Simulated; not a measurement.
# Ca3S: one candidate structure

Where does Ca3S go from the start given, Cu3Au (L1_2) type (Pm-3m, No. 221)?

Computed with an electronic-structure code (DFT PBE, scalar-relativistic, plane waves, PAW, unless a step's input says otherwise).

1 further run of the same task is left out (it didn't finish).

**1. The system as given**

Symmetry: Pm-3m, No. 221, cubic system. The conventional cell has a = 4.692 Å, b = 4.692 Å, c = 4.692 Å, α = 90.00°, β = 90.00°, γ = 90.00°. Around Ca (site symmetry 4/mmm) lie 8 Ca at 3.32 Å and 4 S at 3.32 Å. S (site symmetry m-3m) is surrounded by 12 Ca at 3.32 Å.

Coordinates:

```xyz
4
Lattice="4.6920 0.0000 0.0000 0.0000 4.6920 0.0000 0.0000 0.0000 4.6920" Properties=species:S:1:pos:R:3 pbc="T T T"
Ca    0.0000    2.3460    2.3460
Ca    2.3460    0.0000    2.3460
Ca    2.3460    2.3460    0.0000
S     0.0000    0.0000    0.0000
```

This is candidate A: Cu3Au (L1_2) type (Pm-3m, No. 221).

**2. A first look at the start (candidate A)**

Input file input.yaml:

```yaml
crystal:
  lattice:
    - [4.6919942986, 0.0, 0.0]
    - [0.0, 4.6919942986, 0.0]
    - [0.0, 0.0, 4.6919942986]
  atoms:
    - { symbol: Ca, position: [0.0, 0.5, 0.5] }
    - { symbol: Ca, position: [0.5, 0.0, 0.5] }
    - { symbol: Ca, position: [0.5, 0.5, 0.0] }
    - { symbol: S, position: [0.0, 0.0, 0.0] }
basis:
  ecutwfc: 420
kpoints:
  mp_grid: { grid: [4, 4, 4] }
hamiltonian:
  xc: pbe
scf:
  occupations: { method: gaussian, width: 0.1 }
  lower_state_search: "off"
output:
  forces: true
  stress: true
  eigenvalues: true
```

Launch:

```
> dft run input.yaml --threads 1 --pin off --max-ram 2560MiB --backend cpu --events-out ev --progress --plain --runs-dir out
```

Log, cut to the lines that bear on the results:

```text
[...]
SCF converged after 6 iterations
Free energy (F): -6353.829134 eV
[...]
E sigma→0 (E₀):  -6353.820274 eV
Entropy (-TS):   -0.017720 eV (-4.430 meV/atom)
Fermi energy:    8.794749 eV
[...]
--- Forces (eV/Å), atoms counted from 1 ---
  atom   1  Ca     0.00000000     0.00000000     0.00000000
  atom   2  Ca     0.00000000    -0.00000000     0.00000000
  atom   3  Ca    -0.00000000     0.00000000     0.00000000
  atom   4  S     -0.00000000     0.00000000    -0.00000000
[...]
--- Stress (GPa, compression-positive) ---
        3.899570      -0.000000       0.000000
        0.000000       3.899570      -0.000000
        0.000000       0.000000       3.899570
  P = ⅓ Tr σ = 3.8996 GPa (38.996 kbar)
--- Band table (eV; the first three rows and the last of 10) ---
  k-point 0: bands = ["-33.1005", "-32.9891", "-32.9891", "-14.3322", "-14.3322", "-14.3322", "-14.0729", "-14.0729", "-14.0729", "-13.8593", "-13.8593", "-13.8593", "-4.8340", "4.9940", "4.9940", "4.9940", "5.3576", "8.0192", "8.0192", "8.6825", "8.9227", "8.9227", "8.9227", "11.8735", [...]
[...]
```

Wall time 1.9 s (1 thread of Arm Neoverse V1, shared host); peak memory 0.3 GiB.

The probe gives pressure 3.9 GPa, largest force 0.00 eV/Å, gap on this mesh none (metal). By this gap the next run takes a mesh of 10×10×10.

**3. The relaxation (candidate A)**

input.yaml: that of step 2 with these lines changed.

```diff
@@ -13,3 +13,3 @@
 kpoints:
-  mp_grid: { grid: [4, 4, 4] }
+  mp_grid: { grid: [10, 10, 10] }
 hamiltonian:
@@ -18,3 +18,2 @@
   occupations: { method: gaussian, width: 0.1 }
-  lower_state_search: "off"
 output:
@@ -23 +22,6 @@
   eigenvalues: true
+relax:
+  adjacent_minimum: "off"
+  f_tol: 0.01
+  max_steps: 80
+  cell: { stress_tol: 0.05 }
```

Launch:

```
> dft run input.yaml --threads 1 --pin off --max-ram 2560MiB --backend cpu --events-out ev --progress --plain --runs-dir out
```

Log:

```text
Warning: RAYON_NUM_THREADS=1 ignored (pool sized by the plan → 1); use --threads N
Engine: dft, aarch64-unknown-linux-gnu
Pseudopotentials: kind: paw
Pseudopotential: Ca, paw, valence charge 10, recommended cutoff 420 eV (normal), Ca.paw
Pseudopotential: S, paw, valence charge 6, recommended cutoff 420 eV (normal), S.paw
Functional definition: PBE
  parameter kappa = 0.804
  parameter beta = 0.06672455060314922
  exchange = pbe_x(kappa = kappa, mu = beta*pi^2/3)
  correlation = pbe_c(beta = beta)
Crystal: 4 atoms, lattice volume = 103.293 Å³
Basis set: ecut = 420 eV, 2007 PW (Γ), exchange–correlation on 64×64×64 points (8 copies of the dense FFT grid, shifted against one another)
Bands: 22, of which v1, the nominal top of the filled ones, is band 18 counted from 1 (17 counted from 0)
Symmetry: 48 space group operations
Space group: Pm-3m (ITA 221), of the structure as read, at distance tolerance 4.7e-5 Å
k-points: 56 of 1000
Non-local potential: Ca, projectors of the file, l = 0: 3, l = 1: 2, l = 2: 2
Non-local potential: S, projectors of the file, l = 0: 2, l = 1: 2, l = 2: 2
PAW form: soft (Blöchl's): semilocal exchange-correlation on the pseudo side does not see the compensation charge
PAW one-centre angular grid: Ca, 110 points (default); XC on 64 Gauss nodes
PAW one-centre angular grid: S, 110 points (default); XC on 64 Gauss nodes
Initial density: superposition of atomic densities (neutral atoms: chi_scale 0, normalization atom), corrected by the library's trained network
Initial wavefunctions: pseudopotential atomic-orbital guess
Functional: x = pbe(κ = 0.804, μ = 0.2195149727645171), c = pbe(β = 0.06672455060314922)
SCF iter   1: F=—  HF=-6353.784261 eV  |F-HF|=—  |Δ(HF+E_count)|=         —  Δρ=4.41e-3  dr2=4.10e-2  ethr=1.77e-3  ⟨swp⟩=6.7  Hψ=13693  notcnv=0
automatic band count: the SCF goes on with 26 bands, as 22 were too few: the levels above may hold too much charge
preconditioner: auto → Kerker (q_TF=auto, 2.289 Å⁻¹)  [metal: Δε(μ)=0.010 eV  Ē_g=4.493 eV  σ=0.100 eV  W_gap=0.05  n_scr=18 (ndim 8)  ℏωp=11.6 eV  f_vac=0.000  D(μ)=5.14/eV (n_scr^D=56)]
SCF iter   2: F=—  HF=-6353.778214 eV  |F-HF|=—  |Δ(HF+E_count)|=   6.05e-3  Δρ=2.50e-3  dr2=1.16e-2  ethr=1.14e-4  ⟨swp⟩=1.1  Hψ=1907  notcnv=0
SCF iter   3: F=—  HF=-6353.777068 eV  |F-HF|=—  |Δ(HF+E_count)|=   1.15e-3  Δρ=7.73e-4  dr2=8.29e-4  ethr=3.22e-5  ⟨swp⟩=2.0  Hψ=1611  notcnv=0
SCF iter   4: F=—  HF=-6353.777165 eV  |F-HF|=—  |Δ(HF+E_count)|=   9.66e-5  Δρ=1.01e-4  dr2=1.37e-5  ethr=2.30e-6  ⟨swp⟩=2.0  Hψ=1544  notcnv=0
SCF iter   5: F=—  HF=-6353.777163 eV  |F-HF|=—  |Δ(HF+E_count)|=   2.13e-6  Δρ=2.83e-5  dr2=2.12e-6  ethr=3.81e-8  ⟨swp⟩=2.3  Hψ=1883  notcnv=0
SCF iter   6: F=—  HF=-6353.777163 eV  |F-HF|=—  |Δ(HF+E_count)|=   5.68e-8  Δρ=9.08e-6  dr2=1.25e-7  ethr=5.89e-9  ⟨swp⟩=2.0  Hψ=1656  notcnv=0
SCF iter   7: F=-6353.777163 eV  HF=-6353.777163 eV  |F-HF|=6.50e-10  |Δ(HF+E_count)|=   5.41e-9  Δρ=1.38e-6  dr2=1.69e-9  ethr=2.78e-10  ⟨swp⟩=7.8  Hψ=6261  notcnv=0
SCF 1 converged in 7 iterations: F = -6353.777163 eV  dr2 = 1.69e-9
relax step   1: F+E_penalty+E_count = -6353.77716256 eV  Δ(F+E_penalty+E_count) = +0.000e0 eV  max|allowed force component| = 1.371e-28 eV/Å  Δτ_max = 0.0000 Å  P = +4.064 GPa  Ω = 103.293 Å³  (7 SCF iters, dr2 threshold 1.00e-7 eV, accepted)
Crystal: 4 atoms, lattice volume = 114.256 Å³
Basis set: ecut = 420 eV, 2205 PW (Γ), exchange–correlation on 64×64×64 points (8 copies of the dense FFT grid, shifted against one another)
Bands: 26, of which v1, the nominal top of the filled ones, is band 18 counted from 1 (17 counted from 0)
Initial density: handed on by an earlier stage of this run
Initial wavefunctions: those handed on with the density
iter 1 solved again at ethr=7.31e-4 eV; its pass at ethr=3.10e-3 eV (dr2=2.63e-1 eV) is discarded
SCF iter   1: F=—  HF=-6354.033352 eV  |F-HF|=—  |Δ(HF+E_count)|=         —  Δρ=7.85e-3  dr2=2.64e-1  ethr=7.31e-4  ⟨swp⟩=1.1  Hψ=8470  notcnv=0
preconditioner: auto → Kerker (q_TF=auto, 2.251 Å⁻¹)  [metal: Δε(μ)=0.046 eV  Ē_g=4.488 eV  σ=0.100 eV  W_gap=0.24  n_scr=26 (ndim 8)  ℏωp=11.0 eV  f_vac=0.000  D(μ)=4.93/eV (n_scr^D=32)]
SCF iter   2: F=—  HF=-6353.984145 eV  |F-HF|=—  |Δ(HF+E_count)|=   4.92e-2  Δρ=3.54e-3  dr2=6.57e-2  ethr=7.31e-4  ⟨swp⟩=2.0  Hψ=2109  notcnv=0
SCF iter   3: F=—  HF=-6353.967747 eV  |F-HF|=—  |Δ(HF+E_count)|=   1.64e-2  Δρ=1.48e-3  dr2=8.44e-3  ethr=1.82e-4  ⟨swp⟩=1.6  Hψ=1797  notcnv=0
SCF iter   4: F=—  HF=-6353.965328 eV  |F-HF|=—  |Δ(HF+E_count)|=   2.42e-3  Δρ=2.59e-4  dr2=7.73e-5  ethr=2.34e-5  ⟨swp⟩=2.0  Hψ=1852  notcnv=0  defer=1
SCF iter   5: F=—  HF=-6353.965296 eV  |F-HF|=—  |Δ(HF+E_count)|=   3.21e-5  Δρ=4.46e-5  dr2=1.81e-6  ethr=2.15e-7  ⟨swp⟩=2.8  Hψ=2219  notcnv=0  defer=1
SCF iter   6: F=-6353.965298 eV  HF=-6353.965298 eV  |F-HF|=4.73e-8  |Δ(HF+E_count)|=   1.73e-6  Δρ=1.10e-5  dr2=1.38e-7  ethr=1.11e-9  ⟨swp⟩=8.4  Hψ=7156  notcnv=0
SCF 2 converged in 6 iterations: F = -6353.965298 eV  dr2 = 1.38e-7
relax step   2: F+E_penalty+E_count = -6353.96529816 eV  Δ(F+E_penalty+E_count) = -1.881e-1 eV  max|allowed force component| = 3.359e-29 eV/Å  Δτ_max = 0.0000 Å  P = +1.542 GPa  Ω = 114.256 Å³  energy of the carried Pulay correction = -4.041e-4 eV  (6 SCF iters, dr2 threshold 4.00e-7 eV, accepted)
Crystal: 4 atoms, lattice volume = 122.178 Å³
Basis set: ecut = 420 eV, 2373 PW (Γ), exchange–correlation on 64×64×64 points (8 copies of the dense FFT grid, shifted against one another)
iter 1 solved again at ethr=3.16e-4 eV; its pass at ethr=3.10e-3 eV (dr2=1.14e-1 eV) is discarded
SCF iter   1: F=—  HF=-6354.031708 eV  |F-HF|=—  |Δ(HF+E_count)|=         —  Δρ=4.91e-3  dr2=1.14e-1  ethr=3.16e-4  ⟨swp⟩=1.0  Hψ=8978  notcnv=0
preconditioner: auto → Kerker (q_TF=auto, 2.226 Å⁻¹)  [metal: Δε(μ)=0.010 eV  Ē_g=4.218 eV  σ=0.100 eV  W_gap=0.06  n_scr=26 (ndim 8)  ℏωp=10.6 eV  f_vac=0.000  D(μ)=5.43/eV (n_scr^D=56)]
SCF iter   2: F=—  HF=-6354.010840 eV  |F-HF|=—  |Δ(HF+E_count)|=   2.09e-2  Δρ=2.12e-3  dr2=2.60e-2  ethr=3.16e-4  ⟨swp⟩=1.9  Hψ=1580  notcnv=0
SCF iter   3: F=—  HF=-6354.004613 eV  |F-HF|=—  |Δ(HF+E_count)|=   6.23e-3  Δρ=9.27e-4  dr2=3.58e-3  ethr=7.22e-5  ⟨swp⟩=2.0  Hψ=1634  notcnv=0
SCF iter   4: F=—  HF=-6354.003591 eV  |F-HF|=—  |Δ(HF+E_count)|=   1.02e-3  Δρ=1.66e-4  dr2=3.39e-5  ethr=9.93e-6  ⟨swp⟩=2.0  Hψ=1720  notcnv=0
SCF iter   5: F=—  HF=-6354.003698 eV  |F-HF|=—  |Δ(HF+E_count)|=   1.07e-4  Δρ=2.77e-5  dr2=8.17e-7  ethr=9.42e-8  ⟨swp⟩=2.4  Hψ=2150  notcnv=0
SCF iter   6: F=-6354.003698 eV  HF=-6354.003698 eV  |F-HF|=8.42e-9  |Δ(HF+E_count)|=   9.30e-7  Δρ=6.27e-6  dr2=6.39e-8  ethr=1.11e-9  ⟨swp⟩=7.3  Hψ=6710  notcnv=0
SCF 3 converged in 6 iterations: F = -6354.003698 eV  dr2 = 6.39e-8
relax step   3: F+E_penalty+E_count = -6354.00369847 eV  Δ(F+E_penalty+E_count) = -3.840e-2 eV  max|allowed force component| = 2.084e-29 eV/Å  Δτ_max = 0.0000 Å  P = +0.079 GPa  Ω = 122.178 Å³  energy of the carried Pulay correction = -6.718e-4 eV  (6 SCF iters, dr2 threshold 4.00e-7 eV, accepted)
Crystal: 4 atoms, lattice volume = 122.635 Å³
iter 1 solved again at ethr=9.83e-7 eV; its pass at ethr=3.10e-3 eV (dr2=3.54e-4 eV) is discarded
SCF iter   1: F=—  HF=-6354.003779 eV  |F-HF|=—  |Δ(HF+E_count)|=         —  Δρ=2.70e-4  dr2=3.46e-4  ethr=9.83e-7  ⟨swp⟩=2.0  Hψ=7871  notcnv=0
preconditioner: auto → Kerker (q_TF=auto, 2.224 Å⁻¹)  [metal: Δε(μ)=0.008 eV  Ē_g=4.087 eV  σ=0.100 eV  W_gap=0.05  n_scr=26 (ndim 8)  ℏωp=10.6 eV  f_vac=0.000  D(μ)=5.60/eV (n_scr^D=56)]
SCF iter   2: F=—  HF=-6354.003716 eV  |F-HF|=—  |Δ(HF+E_count)|=   6.30e-5  Δρ=1.12e-4  dr2=7.35e-5  ethr=9.61e-7  ⟨swp⟩=2.0  Hψ=1620  notcnv=0
SCF iter   3: F=—  HF=-6354.003806 eV  |F-HF|=—  |Δ(HF+E_count)|=   8.95e-5  Δρ=5.12e-5  dr2=1.11e-5  ethr=2.04e-7  ⟨swp⟩=2.0  Hψ=1634  notcnv=0
SCF iter   4: F=—  HF=-6354.003802 eV  |F-HF|=—  |Δ(HF+E_count)|=   4.38e-6  Δρ=9.55e-6  dr2=1.11e-7  ethr=3.08e-8  ⟨swp⟩=2.0  Hψ=1655  notcnv=0
SCF iter   5: F=-6354.003802 eV  HF=-6354.003802 eV  |F-HF|=1.86e-9  |Δ(HF+E_count)|=   4.75e-8  Δρ=1.41e-6  dr2=2.56e-9  ethr=4.30e-11  ⟨swp⟩=5.2  Hψ=5626  notcnv=0
SCF 4 converged in 5 iterations: F = -6354.003802 eV  dr2 = 2.56e-9
relax step   4: F+E_penalty+E_count = -6354.00380164 eV  Δ(F+E_penalty+E_count) = -1.032e-4 eV  max|allowed force component| = 2.676e-29 eV/Å  Δτ_max = 0.0000 Å  P = +0.004 GPa  Ω = 122.635 Å³  energy of the carried Pulay correction = -6.867e-4 eV  (5 SCF iters, dr2 threshold 1.55e-8 eV, accepted)
Basis set: ecut = 420 eV, 2373 PW (Γ), exchange–correlation on 72×72×72 points (8 copies of the dense FFT grid, shifted against one another)
Initial wavefunctions: pseudopotential atomic-orbital guess (no wavefunctions were taken with the density)
iter 1 solved again at ethr=2.60e-7 eV; its pass at ethr=3.10e-3 eV (dr2=9.35e-5 eV) is discarded
SCF iter   1: F=—  HF=-6354.004706 eV  |F-HF|=—  |Δ(HF+E_count)|=         —  Δρ=1.41e-4  dr2=2.84e-6  ethr=2.60e-7  ⟨swp⟩=3.0  Hψ=11086  notcnv=0
preconditioner: auto → Kerker (q_TF=auto, 2.224 Å⁻¹)  [metal: Δε(μ)=0.003 eV  Ē_g=4.080 eV  σ=0.100 eV  W_gap=0.02  n_scr=26 (ndim 8)  ℏωp=10.6 eV  f_vac=0.000  D(μ)=5.61/eV (n_scr^D=56)]
SCF iter   2: F=—  HF=-6354.004846 eV  |F-HF|=—  |Δ(HF+E_count)|=   1.40e-4  Δρ=7.28e-5  dr2=7.34e-7  ethr=7.88e-9  ⟨swp⟩=1.9  Hψ=1661  notcnv=0
SCF iter   3: F=—  HF=-6354.004848 eV  |F-HF|=—  |Δ(HF+E_count)|=   1.60e-6  Δρ=2.71e-6  dr2=9.61e-9  ethr=2.04e-9  ⟨swp⟩=2.2  Hψ=2410  notcnv=0
SCF iter   4: F=—  HF=-6354.004848 eV  |F-HF|=—  |Δ(HF+E_count)|=   1.20e-9  Δρ=5.98e-7  dr2=3.79e-10  ethr=2.67e-11  ⟨swp⟩=2.0  Hψ=1723  notcnv=0
SCF iter   5: F=—  HF=-6354.004848 eV  |F-HF|=—  |Δ(HF+E_count)|=  8.28e-11  Δρ=1.84e-7  dr2=4.59e-11  ethr=1.00e-12  ⟨swp⟩=5.6  Hψ=5330  notcnv=0
SCF iter   6: F=-6354.004848 eV  HF=-6354.004848 eV  |F-HF|=6.37e-12  |Δ(HF+E_count)|=  9.09e-13  Δρ=5.40e-8  dr2=4.08e-12  ethr=1.00e-12  ⟨swp⟩=4.0  Hψ=4029  notcnv=0
SCF 5 converged in 6 iterations: F = -6354.004848 eV  dr2 = 4.08e-12
relax step   5: F+E_penalty+E_count = -6354.00484799 eV  Δ(F+E_penalty+E_count) = -1.046e-3 eV  max|allowed force component| = 1.252e-29 eV/Å  Δτ_max = 0.0000 Å  P = +0.014 GPa  Ω = 122.635 Å³  stress off target by 1.43e-2 GPa  SCF on the basis re-selected at this cell (its energy is not comparable with the rows above)  (6 SCF iters)
basis re-selected at this cell: Δ(F+E_penalty+E_count) = -1.046e-3 eV, ΔP = +0.010 GPa vs the last step (what re-selecting the basis moved, of the pressure what is left beyond the Pulay correction that the steps carried, after the strain that the cell walked since its last selection, with what the two solves' SCF thresholds leave and, on support functions, any second-order correction that the steps lacked; it is no measure of the basis error at this ecutwfc). The dense FFT grid was sized anew with the basis: this SCF ran on 36×36×36 points, the steps before it on 32×32×32, so part of this shift can come from that change (see relax.cell in the input reference). This SCF's stress stands 1.43e-2 GPa from its target on what of the cell is left free (relax.cell.stress_tol is 5.00e-2 GPa) and its largest allowed force component is 1.25e-29 eV/Å (relax.f_tol is 1.00e-2 eV/Å): within both
SCF converged after 6 iterations
Free energy (F): -6354.004848 eV
Harris-Foulkes:  -6354.004848 eV  (|F-HF|=6.37e-12)
Internal energy: -6353.976821 eV  (E = F + TS)
E sigma→0 (E₀):  -6353.990834 eV
Entropy (-TS):   -0.028027 eV (-7.007 meV/atom)
Fermi energy:    7.044154 eV
--- Per-component energies (eV) ---
  E_band       = -469.953232
  E_kinetic    = 935.908385
  E_local      = -2443.821785  (includes V_loc(G=0)·N_el)
  E_nonlocal   = 220.704195
  E_hartree    = 806.980929
  E_xc         = -506.638061
  E_vxc        = -598.086530  (∫ρ·V_xc dr)
  E_paw        = -3175.177477  (= ΣΔE_a)
  E_vpaw       = -198.619380  (= ΣTr[D̂ρ^β])
  E_aug_tail   = -0.000017  (compensation charges beyond the density's cutoff)
  E_ewald      = -2191.932990
  E_smearing   = -0.028027  (= −TS)
  E_closure    = -0.000000  (closes the sum)
  Σ components = -6354.004848   (vs F -6354.004848, Δ=0.00e0)
--- Forces (eV/Å), atoms counted from 1 ---
  atom   1  Ca     0.00000000     0.00000000    -0.00000000
  atom   2  Ca     0.00000000     0.00000000    -0.00000000
  atom   3  Ca    -0.00000000    -0.00000000     0.00000000
  atom   4  S     -0.00000000    -0.00000000    -0.00000000
  max |Σ_I F_I| component: 4.60e-30 eV/Å
--- Stress (GPa, compression-positive) ---
        0.014310      -0.000000       0.000000
        0.000000       0.014310       0.000000
        0.000000       0.000000       0.014310
  P = ⅓ Tr σ = 0.0143 GPa (0.143 kbar)
--- Band table (eV; the first three rows and the last of 56) ---
  k-point 0: bands = ["-35.1743", "-35.1198", "-35.1198", "-16.2967", "-16.2967", "-16.2967", "-16.1607", "-16.1607", "-16.1607", "-16.0123", "-16.0123", "-16.0123", "-5.8824", "3.6123", "3.7747", "3.7747", "3.7747", "6.6067", "6.6067", "6.9728", "7.3829", "7.3829", "7.3829", "9.8805", "9.8805", "9.8805"]
  k-point 1: bands = ["-35.1731", "-35.1209", "-35.1197", "-16.2930", "-16.2930", "-16.2915", "-16.1619", "-16.1619", "-16.1612", "-16.0191", "-16.0150", "-16.0150", "-5.8746", "3.3158", "3.7618", "3.7618", "4.0365", "6.6739", "6.7334", "7.0340", "7.4148", "7.4303", "7.4303", "9.8175", "9.9228", "9.9228"]
  k-point 2: bands = ["-35.1697", "-35.1243", "-35.1197", "-16.2825", "-16.2825", "-16.2765", "-16.1656", "-16.1656", "-16.1625", "-16.0382", "-16.0220", "-16.0220", "-5.8543", "2.9428", "3.7287", "3.7287", "4.3723", "6.8540", "6.8667", "7.3505", "7.5054", "7.5650", "7.5650", "9.6470", "9.8542", "9.9144"]
  k-point 55: bands = ["-35.1376", "-35.1376", "-35.1376", "-16.3410", "-16.3038", "-16.3038", "-16.3038", "-16.0727", "-16.0727", "-16.0727", "-15.9886", "-15.9886", "-5.7606", "3.2541", "3.2541", "3.2541", "5.9790", "5.9790", "5.9790", "6.9836", "8.1386", "9.0037", "9.0037", "9.0037", "9.6850", "9.6850"]
--- Relaxed structure (4 steps of the walk, 4 accepted, 1 SCFs on fresh bases) ---
  F+E_penalty+E_count = -6354.00484799 eV   max|allowed force component| = 1.252e-29 eV/Å   (the final SCF, on the basis selected at the relaxed cell)
  cell:  # Å, volume = 122.6352 Å³
    - [4.968268110016132, -2.4716100952969528e-33, -1.0271626370065256e-33]
    - [-3.306179737864755e-33, 4.968268110016132, 2.5679065925163143e-34]
    - [-1.0271626370065256e-33, 2.5679065925163143e-34, 4.968268110016132]
  atoms:
    - { symbol: Ca, position: [-6.157072521123997e-35, 0.5, 0.5] }
    - { symbol: Ca, position: [0.5, -5.523535549876532e-47, 0.5] }
    - { symbol: Ca, position: [0.5, 0.5, -6.841191690311385e-36] }
    - { symbol: S, position: [4.7888341832525774e-35, -3.0785362606303997e-35, 6.841191690286495e-36] }
```

It took 46 s on 1 thread of Arm Neoverse V1, shared host; peak memory 0.44 GiB.

The steps of the relaxation:

```csv
step,E - E(step 1) (eV/cell),largest force component (eV/Å),pressure (GPa),volume (Å³)
1,0.0000,0.0000,4.06,103.29
2,-0.1881,0.0000,1.54,114.26
3,-0.2265,0.0000,0.08,122.18
4,-0.2266,0.0000,0.00,122.64
5,-0.2277,0.0000,0.01,122.64
```

Step 1 is the start. Step 5 repeats the geometry before it on a plane-wave basis chosen anew for that cell, so its energy need not be comparable with the rows above.

|  | before | after | change |
| --- | --- | --- | --- |
| a (Å) | 4.692 | 4.968 | +5.9 % |
| b (Å) | 4.692 | 4.968 | +5.9 % |
| c (Å) | 4.692 | 4.968 | +5.9 % |
| volume (Å³/atom) | 25.82 | 30.66 | +18.7 % |
| shortest distance (Å) | 3.318 | 3.513 | +5.9 % |
| space group (0.01 Å) | Pm-3m | Pm-3m | same |

Forces and stress were held to the start's 48 operations: a distortion of lower symmetry was not tested.

**4. The same system, input altered**

Input file input.yaml:

```yaml
crystal:
  lattice:
    - [4.96826811, 0.0, 0.0]
    - [0.0, 4.96826811, 0.0]
    - [0.0, 0.0, 4.96826811]
  atoms:
    - { symbol: Ca, position: [0.0, 0.5, 0.5] }
    - { symbol: Ca, position: [0.5, 0.0, 0.5] }
    - { symbol: Ca, position: [0.5, 0.5, 0.0] }
    - { symbol: S, position: [0.0, 0.0, 0.0] }
basis:
  ecutwfc: 420
kpoints:
  mp_grid: { grid: [10, 10, 10] }
hamiltonian:
  xc: pbe
scf:
  occupations: { method: fermi_dirac, width: 0.3 }
  n_extra_bands: 0
  max_iter: 75
output:
  forces: true
  eigenvalues: true
  stress: true
```

Launch:

```
> dft run input.yaml --threads 1 --pin off --max-ram 2560MiB --backend cpu --events-out ev --progress --plain --runs-dir out
```

Log:

```text
Error: inconsistent input (scf.n_extra_bands, scf.occupations.method): n_bands = 18 leaves no empty band above the 18 bands per channel that the deck's 36 electrons occupy, and the occupations search for the Fermi level (a smearing at a finite width, or tetrahedra): a level found among occupied bands alone can fill a metal as an insulator; raise scf.n_extra_bands until at least 19 bands are solved (omitted, it auto-derives to 25) (see scf.n_extra_bands in the input reference)
```

Run time: 0.07 s. Hardware: 1 thread of Arm Neoverse V1, shared host; peak memory 0.07 GiB.

**5. What went wrong**

The program refused the input before any cycle. Its message: «inconsistent input (scf.n_extra_bands, scf.occupations.method): n_bands = 18 leaves no empty band above the 18 bands per channel that the deck's 36 electrons occupy ...»

In the input, scf.occupations.method is fermi_dirac; scf.occupations.width is 0.3; scf.n_extra_bands is 0. Too few bands are solved: occupations with a smearing or a moment need empty bands above the filled ones.


(Continued in part 2 of 2.)
